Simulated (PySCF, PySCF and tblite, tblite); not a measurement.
# C5H8O4: telling isomers apart by computed NMR

Can the signals of one isomer of C5H8O4 be assigned among several candidates?

Programs: PySCF 2.14.0 with density-fitted response routines of our own, and tblite 0.8.0. All values are computed, except where a source is named. Atoms count from 0 throughout.

## Step 1: The molecule as given

17 atoms, charge 0, multiplicity 1; geometry from: MMFF94s geometry. This is the first candidate.

Bonds of the start (Å): C0–H10 1.09, C0–H11 1.09, C0–H9 1.09, C0–O1 1.43, C2–C7 1.51, C2–H12 1.09, C2–O3 1.40, C4–O5 1.22, C4–O6 1.37, C7–C8 1.51, C7–H13 1.09, C8–H14 1.09, C8–H15 1.11, C8–H16 1.10, O1–C2 1.41, O3–C4 1.37, O6–C7 1.42.

## Step 2: GFN2-xTB relaxation, isomer A, conformer 1

The job: settings as JSON, then the geometry in Å.

```
{"job": {"xc": "GFN2-xTB", "basis": "xTB", "kind": "relax"}, "charge": 0, "multiplicity": 1}
C      2.557500     0.163100     0.430800
O      1.196200     0.434400     0.789000
C      0.287900    -0.201000    -0.080400
O      0.300000    -1.601600    -0.008600
C     -0.978700    -2.022700    -0.238100
O     -1.298500    -3.175800    -0.480600
O     -1.856800    -0.971500    -0.212200
C     -1.128100     0.122700     0.335300
C     -1.643400     1.428200    -0.226700
H      2.746400     0.529300    -0.575800
H      3.200500     0.694400     1.127000
H      2.763100    -0.907200     0.500200
H      0.479700     0.101500    -1.110600
H     -1.250700     0.114600     1.419200
H     -1.615900     1.444900    -1.320800
H     -2.700700     1.577100     0.062000
H     -1.065600     2.281600     0.151200
```

Command:

```
$ OMP_NUM_THREADS=1 python ens_run.py task.json out
```

The driver reads the study from task.json and runs its stages one after another.

Standard output:

```text
step      E/eV     max force
  0    -845.64806    3.182
  1    -845.72942    4.560
  2    -845.82441    0.675
  3    -845.83366    0.273
  4    -845.84306    0.335
  5    -845.85087    0.438
  6    -845.85731    0.275
  7    -845.86273    0.187
  8    -845.86894    0.296
  9    -845.87543    0.418
 10    -845.88148    0.329
 11    -845.88688    0.173
 12    -845.89267    0.229
 13    -845.89987    0.407
 14    -845.90794    0.469
 15    -845.91529    0.338
 16    -845.92144    0.220
 17    -845.92656    0.257
 18    -845.93108    0.210
 19    -845.93497    0.166
 20    -845.93842    0.172
 21    -845.94197    0.185
 22    -845.94547    0.223
 23    -845.94814    0.243
 24    -845.95075    0.135
 25    -845.95275    0.110
 26    -845.95399    0.110
 27    -845.95577    0.117
 28    -845.95710    0.091
 29    -845.95870    0.114
 30    -845.96081    0.145
 31    -845.96370    0.164
 32    -845.96649    0.136
 33    -845.96861    0.104
 34    -845.97038    0.106
 35    -845.97238    0.132
 36    -845.97478    0.144
 37    -845.97722    0.106
 38    -845.97925    0.101
 39    -845.98084    0.098
 40    -845.98211    0.163
 41    -845.98366    0.102
 42    -845.98529    0.094
 43    -845.98659    0.114
 44    -845.98762    0.105
 45    -845.98895    0.112
 46    -845.99038    0.105
 47    -845.99212    0.171
 48    -845.99396    0.164
 49    -845.99564    0.092
 50    -845.99677    0.083
 51    -845.99749    0.148
 52    -845.99849    0.110
 53    -845.99982    0.062
 54    -846.00095    0.079
 55    -846.00268    0.093
 56    -846.00430    0.096
 57    -846.00568    0.074
 58    -846.00652    0.067
 59    -846.00699    0.045
 60    -846.00729    0.035
 61    -846.00729    0.035
 62    -846.00738    0.028
 63    -846.00755    0.026
 64    -846.00759    0.035
 65    -846.00769    0.022
 66    -846.00780    0.028
 67    -846.00795    0.033
 68    -846.00809    0.034
 69    -846.00827    0.036
 70    -846.00841    0.039
 71    -846.00852    0.037
 72    -846.00860    0.028
 73    -846.00868    0.019
 74    -846.00875    0.020
 75    -846.00880    0.018
 76    -846.00884    0.014
 77    -846.00887    0.014
 78    -846.00891    0.014
 79    -846.00896    0.016
 80    -846.00901    0.018
 81    -846.00906    0.018
 82    -846.00910    0.014
 83    -846.00914    0.017
 84    -846.00917    0.014
 85    -846.00919    0.010
 86    -846.00921    0.008
 87    -846.00922    0.009
 88    -846.00924    0.012
 89    -846.00926    0.010
 90    -846.00927    0.010
 91    -846.00929    0.012
 92    -846.00931    0.013
 93    -846.00934    0.015
 94    -846.00937    0.015
 95    -846.00939    0.013
 96    -846.00942    0.012
 97    -846.00944    0.014
 98    -846.00947    0.013
 99    -846.00948    0.010
100    -846.00950    0.007
101    -846.00951    0.007
102    -846.00952    0.008
103    -846.00953    0.009
104    -846.00953    0.008
105    -846.00954    0.005
106    -846.00954    0.005
107    -846.00955    0.005
108    -846.00955    0.006
109    -846.00956    0.005
110    -846.00956    0.005
111    -846.00957    0.005
112    -846.00957    0.006
113    -846.00958    0.006
114    -846.00959    0.007
115    -846.00960    0.008
116    -846.00961    0.007
117    -846.00962    0.008
118    -846.00963    0.008
119    -846.00963    0.007
120    -846.00964    0.006
121    -846.00964    0.004
122    -846.00964    0.004
```

Relaxing gained 0.362 eV and moved the atoms by 0.45 Å on average (rms).

## Step 3: Shieldings, isomer A, conformer 1: KT3/pcSseg-1 in water

The job: settings as JSON, then the geometry in Å.

```
{"job": {"xc": "KT3", "basis": "pcSseg-1", "solvent": "water", "kind": "nmr", "pop": true}, "charge": 0, "multiplicity": 1}
C      2.605748    -0.066115     0.511707
O      1.257952     0.134005     0.907208
C      0.342003     0.011095    -0.118093
O      0.254488    -1.317001    -0.599195
C     -0.910126    -1.881808    -0.208759
O     -1.198153    -3.013167    -0.403175
O     -1.692161    -0.984327     0.401052
C     -1.074232     0.292687     0.432392
C     -1.868023     1.296393    -0.388887
H      2.893543     0.665488    -0.250578
H      3.201794     0.076640     1.409163
H      2.751675    -1.075420     0.120763
H      0.615715     0.649596    -0.975166
H     -0.994608     0.607873     1.478141
H     -1.914424     0.982120    -1.429273
H     -2.880044     1.360394     0.000586
H     -1.398146     2.273579    -0.326947
```

Standard output:

```text
coarse grid: 14736 points
cycle   1  E = -502.8697087054  dE =  1.566e+00  |g| = 1.300e+00  |ddm| = 3.672e+00
cycle   2  E = -502.0215094087  dE =  8.482e-01  |g| = 2.453e+00  |ddm| = 2.470e+00
cycle   3  E = -503.1280471568  dE = -1.107e+00  |g| = 4.667e-01  |ddm| = 1.880e+00
cycle   4  E = -503.1682689795  dE = -4.022e-02  |g| = 1.503e-01  |ddm| = 3.954e-01
cycle   5  E = -503.1719136563  dE = -3.645e-03  |g| = 4.128e-02  |ddm| = 1.014e-01
cycle   6  E = -503.1722812673  dE = -3.676e-04  |g| = 1.082e-02  |ddm| = 3.749e-02
cycle   7  E = -503.1723015420  dE = -2.027e-05  |g| = 4.607e-03  |ddm| = 9.422e-03
cycle   8  E = -503.1723052263  dE = -3.684e-06  |g| = 1.408e-03  |ddm| = 3.748e-03
final grid: 143848 points
cycle   9  E = -503.3162786173  dE = -2.996e-04  |g| = 2.591e-02  |ddm| = 6.984e-02
cycle  10  E = -503.3160905948  dE =  1.880e-04  |g| = 4.176e-02  |ddm| = 4.279e-02
cycle  11  E = -503.3163859094  dE = -2.953e-04  |g| = 3.900e-03  |ddm| = 2.687e-02
cycle  12  E = -503.3163889961  dE = -3.087e-06  |g| = 1.039e-03  |ddm| = 3.353e-03
cycle  13  E = -503.3163891552  dE = -1.592e-07  |g| = 5.063e-04  |ddm| = 9.148e-04
cycle  14  E = -503.3163892018  dE = -4.652e-08  |g| = 8.463e-05  |ddm| = 3.541e-04
cycle  15  E = -503.3163892029  dE = -1.167e-09  |g| = 3.816e-05  |ddm| = 8.421e-05
cycle  16  E = -503.3163892032  dE = -2.603e-10  |g| = 6.528e-06  |ddm| = 2.838e-05
converged SCF energy = -503.3163892032

GIAO shielding tensors (ppm)
atom      isotropic    diamagn.    paramagn.     s11        s22        s33       span
  0 C      126.841     244.465    -117.624     93.815    104.477    182.230     88.416
  1 O      240.948     399.448    -158.500    182.034    246.484    294.325    112.291
  2 C       77.040     249.521    -172.480     56.718     79.084     95.319     38.601
  3 O      133.045     403.054    -270.009     29.332    182.462    187.341    158.009
  4 C       33.446     249.883    -216.437    -38.629     27.241    111.727    150.357
  5 O       79.096     398.502    -319.406    -61.801      2.948    296.141    357.942
  6 O      151.702     400.195    -248.493     32.451    181.127    241.528    209.077
  7 C      102.587     250.428    -147.841     80.491     91.921    135.351     54.860
  8 C      164.189     247.426     -83.237    149.296    159.852    183.419     34.123
  9 H       28.160      29.042      -0.881     24.557     25.855     34.068      9.511
 10 H       27.825      28.179      -0.354     24.089     25.471     33.915      9.827
 11 H       27.780      29.514      -1.735     23.173     26.390     33.776     10.603
 12 H       26.312      33.360      -7.048     24.180     25.758     28.999      4.820
 13 H       27.140      32.204      -5.065     25.125     26.231     30.063      4.938
 14 H       30.468      30.260       0.208     26.696     29.315     35.392      8.696
 15 H       30.054      27.810       2.244     25.989     27.805     36.369     10.379
 16 H       30.315      29.653       0.662     26.327     28.133     36.485     10.158
```

It took 39 s on 1 thread of Intel Xeon at 2.80GHz, shared host; peak memory 0.84 GiB.

This run: HOMO -6.85 eV, LUMO -0.16 eV; dipole 6.47 D.

Orbitals, density, ELF and potential are computed afterwards from the orbital file.

Frontier orbitals at KT3/pcSseg-1, with the share of their density that lies nearest to each atom:

```csv
orbital,energy (eV),lies on
HOMO,-6.85,"O1 58 %; O5 9 %; H9, H11 about 8 % each"
LUMO,-0.16,"C4 49 %; O5 26 %; O3, O6 about 10 % each"
```

ELF in a plane through or near 7 of the atoms.

Ten even steps from '0' (0.00) to '9' (1.00):
```
0000000000000000000000000000
0000000000000000000000000000
0000000000000000000000000000
0000000000000000000000000000
0000000000000000022000000000
0000000000000001899810000000
0000000100000001999820000000
0000002430120000599767720000
0000256544663343673499970000
0000135327675288597589940000
0000048983344376431001100000
0000189980014511576300000000
0000038820267754877620000000
0000000000122423320000000000
0000000000000377741000000000
0000000000003684885100000000
0000000000002578863000000000
0000000000000012110000000000
0000000000000000000000000000
0000000000000000000000000000
```
The map spans 11.8 Å across and 11.6 Å up, centred on the molecule. Atoms in the plane (x, y in Å): C0 (-2.6, 0.4), C2 (-0.3, 0.1), C4 (0.6, -2.0), O5 (0.7, -3.2), C8 (2.1, 0.9), H15 (3.0, 0.9), H16 (1.8, 2.0).

On the surface of density 0.002 e/bohr³ the electrostatic potential runs from -2.19 V near O5 to 1.67 V near H12.

## Step 4: Single-point energy, isomer A, conformer 1: B3LYP/def2-SVP in water

The job, as its differences from that of step 3:

```diff
@@ -1,2 +1,2 @@
-{"job": {"xc": "KT3", "basis": "pcSseg-1", "solvent": "water", "kind": "nmr", "pop": true}, "charge": 0, "multiplicity": 1}
+{"job": {"xc": "B3LYP", "basis": "def2-SVP", "solvent": "water", "kind": "sp"}, "charge": 0, "multiplicity": 1}
 C      2.605748    -0.066115     0.511707
```

Standard output:

```text
coarse grid: 14736 points
cycle   1  E = -495.5288164619  dE =  1.645e+00  |g| = 1.185e+00  |ddm| = 4.419e+00
cycle   2  E = -495.0784695910  dE =  4.503e-01  |g| = 1.958e+00  |ddm| = 2.581e+00
cycle   3  E = -495.7707799818  dE = -6.923e-01  |g| = 2.818e-01  |ddm| = 1.754e+00
cycle   4  E = -495.7846350798  dE = -1.386e-02  |g| = 9.108e-02  |ddm| = 2.720e-01
cycle   5  E = -495.7860515159  dE = -1.416e-03  |g| = 1.735e-02  |ddm| = 6.776e-02
cycle   6  E = -495.7861180759  dE = -6.656e-05  |g| = 4.868e-03  |ddm| = 1.918e-02
cycle   7  E = -495.7861229504  dE = -4.875e-06  |g| = 1.457e-03  |ddm| = 4.941e-03
final grid: 143848 points
cycle   8  E = -495.8961266204  dE = -4.783e-05  |g| = 7.348e-03  |ddm| = 3.659e-02
cycle   9  E = -495.8961170846  dE =  9.536e-06  |g| = 1.023e-02  |ddm| = 1.422e-02
cycle  10  E = -495.8961382216  dE = -2.114e-05  |g| = 1.130e-03  |ddm| = 8.574e-03
cycle  11  E = -495.8961384713  dE = -2.497e-07  |g| = 2.151e-04  |ddm| = 1.080e-03
cycle  12  E = -495.8961384765  dE = -5.231e-09  |g| = 1.348e-04  |ddm| = 2.437e-04
cycle  13  E = -495.8961384799  dE = -3.382e-09  |g| = 2.244e-05  |ddm| = 1.151e-04
cycle  14  E = -495.8961384800  dE = -7.469e-11  |g| = 1.063e-05  |ddm| = 2.433e-05
converged SCF energy = -495.8961384800
```

It took 12 s on 1 thread of Intel Xeon at 2.80GHz, shared host; peak memory 0.78 GiB.

Key values: HOMO -7.91 eV, LUMO 0.82 eV; dipole 6.41 D.

## Step 5: Couplings, isomer A, conformer 1: B3LYP/6-31G*+pcJ-1

The job, as its differences from that of step 4:

```diff
@@ -1,2 +1,2 @@
-{"job": {"xc": "B3LYP", "basis": "def2-SVP", "solvent": "water", "kind": "sp"}, "charge": 0, "multiplicity": 1}
+{"job": {"xc": "B3LYP", "basis": {"default": "6-31G*", "H": "pcJ-1"}, "nuclei": ["H", "F", "P", "Si", "B"], "kind": "j"}, "charge": 0, "multiplicity": 1}
 C      2.605748    -0.066115     0.511707
```

Standard output:

```text
coarse grid: 14736 points
cycle   1  E = -496.0537041379  dE =  1.739e+00  |g| = 1.211e+00  |ddm| = 3.879e+00
cycle   2  E = -495.4471078925  dE =  6.066e-01  |g| = 2.165e+00  |ddm| = 2.391e+00
cycle   3  E = -496.3009671268  dE = -8.539e-01  |g| = 3.770e-01  |ddm| = 1.760e+00
cycle   4  E = -496.3274058583  dE = -2.644e-02  |g| = 1.034e-01  |ddm| = 3.425e-01
cycle   5  E = -496.3291796938  dE = -1.774e-03  |g| = 2.469e-02  |ddm| = 7.432e-02
cycle   6  E = -496.3293180825  dE = -1.384e-04  |g| = 6.778e-03  |ddm| = 2.455e-02
cycle   7  E = -496.3293264703  dE = -8.388e-06  |g| = 2.487e-03  |ddm| = 5.788e-03
final grid: 143848 points
cycle   8  E = -496.2532882388  dE = -3.876e-05  |g| = 8.219e-03  |ddm| = 2.627e-02
cycle   9  E = -496.2532710744  dE =  1.716e-05  |g| = 1.250e-02  |ddm| = 1.512e-02
cycle  10  E = -496.2533026415  dE = -3.157e-05  |g| = 1.930e-03  |ddm| = 9.612e-03
cycle  11  E = -496.2533033753  dE = -7.338e-07  |g| = 3.208e-04  |ddm| = 1.553e-03
cycle  12  E = -496.2533033889  dE = -1.363e-08  |g| = 1.772e-04  |ddm| = 3.559e-04
cycle  13  E = -496.2533033947  dE = -5.750e-09  |g| = 4.826e-05  |ddm| = 1.557e-04
cycle  14  E = -496.2533033951  dE = -4.322e-10  |g| = 1.281e-05  |ddm| = 4.561e-05
converged SCF energy = -496.2533033951

Indirect spin-spin couplings (Hz)
  i      j    bonds     total        FC       PSO       DSO        SD
  9 H   10 H    2    -12.201   -11.564     1.968    -2.605         -
  9 H   11 H    2     -9.262    -8.755     1.832    -2.339         -
  9 H   12 H    4      0.850     0.217    -1.350     1.984         -
  9 H   13 H    5     -0.343    -0.052     0.667    -0.957         -
  9 H   15 H    6     -0.273    -0.018     0.618    -0.873         -
 10 H   11 H    2    -11.918   -11.314     1.955    -2.559         -
 10 H   12 H    4     -0.868    -0.323     1.147    -1.693         -
 10 H   13 H    5     -0.247    -0.078     0.402    -0.572         -
 10 H   14 H    6     -0.253     0.046     0.701    -1.001         -
 10 H   15 H    6     -0.206     0.079     0.678    -0.963         -
 10 H   16 H    6     -0.187    -0.003     0.404    -0.588         -
 11 H   12 H    4      0.552     0.642     0.218    -0.307         -
 11 H   13 H    5     -0.399    -0.045     0.803    -1.157         -
 11 H   14 H    6     -0.209     0.001     0.504    -0.714         -
 11 H   15 H    6     -0.350    -0.024     0.775    -1.100         -
 11 H   16 H    6     -0.252     0.001     0.593    -0.846         -
 12 H   13 H    3      1.715     2.202     1.154    -1.641         -
 12 H   14 H    4      0.299    -0.234    -1.060     1.594         -
 12 H   16 H    4      0.374    -0.068    -0.888     1.330         -
 13 H   14 H    3     13.603    14.446     1.756    -2.599         -
 13 H   15 H    3      4.136     4.131     0.194    -0.189         -
 13 H   16 H    3      2.627     2.549     0.115    -0.037         -
 14 H   15 H    2    -13.807   -13.390     1.964    -2.381         -
 14 H   16 H    2    -13.691   -13.238     2.004    -2.457         -
 15 H   16 H    2    -14.762   -14.277     2.102    -2.587         -
```

Run time: 32 s. Hardware: 1 thread of Intel Xeon at 2.80GHz, shared host; peak memory 1 GiB.

This run: HOMO -7.82 eV, LUMO 1.13 eV; dipole 5.02 D.

## Step 6: The ensemble, isomer A: properties at KT3/pcSseg-1 in water

The job: settings as JSON, then the geometry in Å.

```
{"job": {"study": "conf", "smiles": "CO[C@H]1OC(=O)O[C@@H]1C", "search": {"seed": 4670, "n_embed": 60, "ff_keep": 14, "window": 2.5, "nmax": 4, "temps": [250, 298.15, 350], "t_ref": 298.15, "order": 0.001}, "level": {"nmr": {"xc": "KT3", "basis": "pcSseg-1", "solvent": "water"}, "sp": {"xc": "B3LYP", "basis": "def2-SVP", "solvent": "water"}, "j": {"xc": "B3LYP", "basis": {"default": "6-31G*", "H": "pcJ-1"}, "nuclei": ["H", "F", "P", "Si", "B"]}}, "kind": "conf"}, "charge": 0, "multiplicity": 1}
C      2.605748    -0.066115     0.511707
O      1.257952     0.134005     0.907208
C      0.342003     0.011095    -0.118093
O      0.254488    -1.317001    -0.599195
C     -0.910126    -1.881808    -0.208759
O     -1.198153    -3.013167    -0.403175
O     -1.692161    -0.984327     0.401052
C     -1.074232     0.292687     0.432392
C     -1.868023     1.296393    -0.388887
H      2.893543     0.665488    -0.250578
H      3.201794     0.076640     1.409163
H      2.751675    -1.075420     0.120763
H      0.615715     0.649596    -0.975166
H     -0.994608     0.607873     1.478141
H     -1.914424     0.982120    -1.429273
H     -2.880044     1.360394     0.000586
H     -1.398146     2.273579    -0.326947
```

Standard output:

```text
conformer  sym    E(xTB)   E(DFT)   G(298.15 K)  weight  dipole/D
    1     C1      0.000    0.000    0.000   1.0000    6.413

mean shielding (ppm) by class
class atoms           250 K   298.15 K      350 K
  0 C  0            126.841    126.841    126.841
  1 O  1            240.947    240.947    240.947
  2 C  2              77.04      77.04      77.04
  3 O  3            133.045    133.045    133.045
  4 C  4             33.446     33.446     33.446
  5 O  5             79.096     79.096     79.096
  6 O  6            151.702    151.702    151.702
  7 C  7            102.588    102.588    102.588
  8 C  8            164.189    164.189    164.189
  9 H  9,10,11       27.921     27.921     27.921
 10 H  12            26.312     26.312     26.312
 11 H  13             27.14      27.14      27.14
 12 H  14,15,16      30.279     30.279     30.279
```

The search (ETKDG and KDG, MMFF94s, GFN2-xTB) embedded 60 structures, kept 3 distinct ones after the force field and 1 after xTB; 1 was carried on (window 2.5 kcal/mol at the search's own energies). Energies: B3LYP/def2-SVP in water with D3(BJ).

Conformer by conformer (298 K):

```csv
no.,group,mirror pair,ΔE xTB,ΔE DFT,ΔG,weight (%),μ (D),C0–O1–C2–O3 (°),"A, B, C (GHz)"
1,C1,no,0.00,0.00,0.00,100.0,6.41,68,"2.25, 1.51, 1.01"
```

Energies in kcal/mol. ΔG holds xTB vibrations and rotation, symmetry numbers and mirror pairs.

Shifts against references run at the same level (¹H TMS 31.74, ¹³C TMS 185.6 ppm of shielding), by class of atoms, at 298 K:

```csv
atoms,environment,average
C4,carbonate carbon,152.1
C2,sp3 carbon bearing two oxygens,108.5
C7,sp3 CH bonded to O,83.0
C0,methyl carbon bonded to O,58.7
C8,methyl carbon,21.4
H12,hydrogen on an sp3 carbon bearing two oxygens,5.43
H13,hydrogen on an sp3 CH bonded to O,4.60
"H9, H10, H11",hydrogen on a methyl carbon bonded to O,3.82
"H14, H15, H16",hydrogen on a methyl carbon,1.46
O5,carbonate carbonyl oxygen,79.1 (σ)
O3,carbonate alkoxy oxygen,133.0 (σ)
O6,carbonate alkoxy oxygen,151.7 (σ)
O1,ether oxygen,240.9 (σ)
```

Couplings (Hz, B3LYP/6-31G*+pcJ-1; one pair named for each class), from conformers that hold 100 % of the weight:

```csv
pair,bonds,average
H14–H15,2,-14.1
H9–H10,2,-11.1
H13–H14,3,6.8
H12–H13,3,1.7
```

Effective distances for nuclear Overhauser effects, ⟨r⁻⁶⟩^(−1/6) over all pairs of two classes (Å): H13···H14 2.61; H9···H12 2.72; H12···H14 2.78; H12···H13 2.93.

(Part 1 of 3 ends here.)
